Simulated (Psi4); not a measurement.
# MP2/def2-TZVPP (density fitting, core potential, density fitting for correlation, sweep point 4) run of SbH2Br (SMILES [H][Sb]([H])[Br])

What is the vertical singlet–triplet gap of SbH2Br at MP2/def2-TZVPP (density fitting, core potential, density fitting for correlation, sweep point 4)? 

Program for the calculation: Psi4 1.11.

### Step 1. The structure to begin with

SbH2Br has 4 atoms, charge 0, and is taken as a singlet. SMILES: `[H][Sb]([H])[Br]`. The shape comes from GFN2-xTB, which is rough for such elements, and wasn't checked as a minimum.

Bond lengths: Sb1–Br4 2.495 Å, Sb1–H2 1.706 Å, Sb1–H3 1.706 Å. Angles: H2–Sb1–Br4 89.7°, H3–Sb1–Br4 89.6°, H2–Sb1–H3 87.9°.

### Step 2. The energy at MP2/def2-TZVPP (density fitting, core potential, density fitting for correlation, sweep point 4)

brh2sb.inp

```
memory 1.6 GB

molecule m {
  0 1
  Sb     0.16009760     0.29680039     1.62571249
  H      2.75529628     0.23300323    -0.28474393
  H     -1.08190600     2.53693843    -0.33143906
  Br    -1.83348788    -3.06674204    -1.00952949
  units au
  symmetry c1
}

set basis def2-TZVPP
set puream true
set scf_type df
set num_frozen_docc 13

energy_value, wavefunction = energy("mp2", return_wfn=True)
print_variables()
```

On the command line:

```sh
psi4 -i brh2sb.inp -o brh2sb.out -n 1
```

brh2sb.out (excerpt; [...] marks lines left out):

```text
[...]
    !!!  WARNING: ECP capability is in beta. Please check occupations closely.  !!!
[...]
  Running in c1 symmetry.
[...]
  Nuclear repulsion =  197.510380430877376
[...]
  Multiplicity = 1
[...]
  Nalpha       = 30
  Nbeta        = 30
[...]
    Number of basis functions: 126
[...]
   @DF-RHF iter   1: -2812.58470817717080   -3.41716e+00   1.00908e-02 DIIS/ADIIS
[...]
   @DF-RHF iter  12: -2812.86513282923215   -1.27329e-11   5.92874e-09 DIIS
[...]
    Orbital Energies [Eh]
    ---------------------
    Doubly Occupied:
       1A   -490.002431     2A    -65.145126     3A    -58.500081
       4A    -58.499083     5A    -58.499033     6A     -9.818494
       7A     -7.429420     8A     -7.424525     9A     -7.424310
      10A     -6.558069    11A     -4.630700    12A     -4.626474
      13A     -4.621946    14A     -3.171306    15A     -3.169059
      16A     -3.168805    17A     -3.162782    18A     -3.162778
      19A     -1.662700    20A     -1.659754    21A     -1.654687
      22A     -1.653204    23A     -1.648455    24A     -0.994468
      25A     -0.744751    26A     -0.490942    27A     -0.471431
      28A     -0.431183    29A     -0.402790    30A     -0.368489
[...]
  @DF-RHF Final Energy: -2812.86513282923215
   => Energetics <=
    Nuclear Repulsion Energy =            197.5103804308773761
    One-Electron Energy =               -4398.3564740835909106
    Two-Electron Energy =                1387.9809608234816096
    Total Energy =                      -2812.8651328292316975
[...]
 Multipole Moments:
 ------------------------------------------------------------------------------------
     Multipole            Electronic (a.u.)      Nuclear  (a.u.)        Total (a.u.)
 ------------------------------------------------------------------------------------
 L = 1.  Multiply by 2.5417464519 to convert [e a0] to [Debye]
 Dipole X            :         22.4911518          -22.0583347            0.4328172
 Dipole Y            :         38.0222298          -37.2912006            0.7310291
 Dipole Z            :         33.7561622          -33.1197758            0.6363864
 Magnitude           :                                                    1.0614716
[...]
```

It took 3.3 s on 1 thread of Intel Xeon 6975P-C (Granite Rapids), shared host; peak memory 0.29 GiB.

### Step 3. The triplet, same level

brh2sb.dat

```
memory 1600 mb

molecule {
  0 3
  Sb     0.16009760     0.29680039     1.62571249
  H      2.75529628     0.23300323    -0.28474393
  H     -1.08190600     2.53693843    -0.33143906
  Br    -1.83348788    -3.06674204    -1.00952949
  units bohr
  symmetry c1
}

set basis def2-TZVPP
set reference uhf
set puream true
set scf_type df
set num_frozen_docc 13
set maxiter 100

e, wfn = energy("mp2", return_wfn=True)
```

On the command line:

```sh
psi4 -n 1 brh2sb.dat brh2sb.out
```

brh2sb.out (excerpt; [...] marks lines left out):

```text
[...]
    !!!  WARNING: ECP capability is in beta. Please check occupations closely.  !!!
[...]
  Running in c1 symmetry.
[...]
  Nuclear repulsion =  197.510380430877376
[...]
  Multiplicity = 3
[...]
  Nalpha       = 31
  Nbeta        = 29
[...]
    Number of basis functions: 126
[...]
   @DF-UHF iter   1: -2812.40800292311587   -3.24046e+00   1.03078e-02 ADIIS/DIIS
[...]
   @DF-UHF iter  21: -2812.72743121906979   -6.36646e-12   5.77514e-09 DIIS
[...]
   @S^2 Observed:                2.019760237E+00
[...]
    Orbital Energies [Eh]
    ---------------------
    Alpha Occupied:
       1A   -489.999601     2A    -65.142444     3A    -58.499392
       4A    -58.496098     5A    -58.495662     6A     -9.818642
       7A     -7.433425     8A     -7.423586     9A     -7.422079
      10A     -6.576312    11A     -4.649072    12A     -4.642365
      13A     -4.642297    14A     -3.170483    15A     -3.168553
      16A     -3.167312    17A     -3.160721    18A     -3.160691
      19A     -1.679057    20A     -1.677538    21A     -1.674676
      22A     -1.670179    23A     -1.668429    24A     -1.017810
      25A     -0.790274    26A     -0.514003    27A     -0.509627
      28A     -0.480227    29A     -0.410901    30A     -0.409661
      31A     -0.230270
[...]
  @DF-UHF Final Energy: -2812.72743121906979
   => Energetics <=
    Nuclear Repulsion Energy =            197.5103804308773761
    One-Electron Energy =               -4397.9810729255241313
    Two-Electron Energy =                1387.7432612755767423
    Total Energy =                      -2812.7274312190702403
  UHF NO Occupations:
  HONO-2 :   29  A 1.9934024
  HONO-1 :   30  A 1.0000000
[...]
 Multipole Moments:
 ------------------------------------------------------------------------------------
     Multipole            Electronic (a.u.)      Nuclear  (a.u.)        Total (a.u.)
 ------------------------------------------------------------------------------------
 L = 1.  Multiply by 2.5417464519 to convert [e a0] to [Debye]
 Dipole X            :         22.3995245          -22.0583347            0.3411898
 Dipole Y            :         37.8705820          -37.2912006            0.5793814
 Dipole Z            :         33.7956561          -33.1197758            0.6758802
 Magnitude           :                                                    0.9533663
[...]
```

Wall time 4.2 s (1 thread of Intel Xeon 6975P-C (Granite Rapids), shared host); peak memory 0.29 GiB.

### Step 4. Outcome

Level: MP2/def2-TZVPP (density fitting, core potential, density fitting for correlation, sweep point 4), 13 core orbitals frozen.

| quantity | value |
| --- | --- |
| singlet: total energy | -2813.49348 Eh |
| singlet: HOMO energy (Hartree–Fock orbitals) | -10.03 eV |
| singlet: LUMO energy (Hartree–Fock orbitals) | 1.10 eV |
| singlet: HOMO–LUMO gap (Hartree–Fock orbitals) | 11.13 eV |
| singlet: correlation energy (13 core orbitals frozen) | -628.4 mEh |
| triplet: total energy | -2813.34202 Eh |
| triplet: HOMO energy (Hartree–Fock orbitals) (highest over α and β) | -6.27 eV |
| triplet: LUMO energy (Hartree–Fock orbitals) (lowest over α and β) | -2.24 eV |
| triplet: correlation energy (13 core orbitals frozen) | -614.6 mEh |
| triplet: ⟨S²⟩ of the reference determinant | 2.020 |
| vertical energy of the triplet above the singlet | 4.122 eV |

At this shape the triplet lies 4.12 eV (398 kJ/mol) above the singlet.
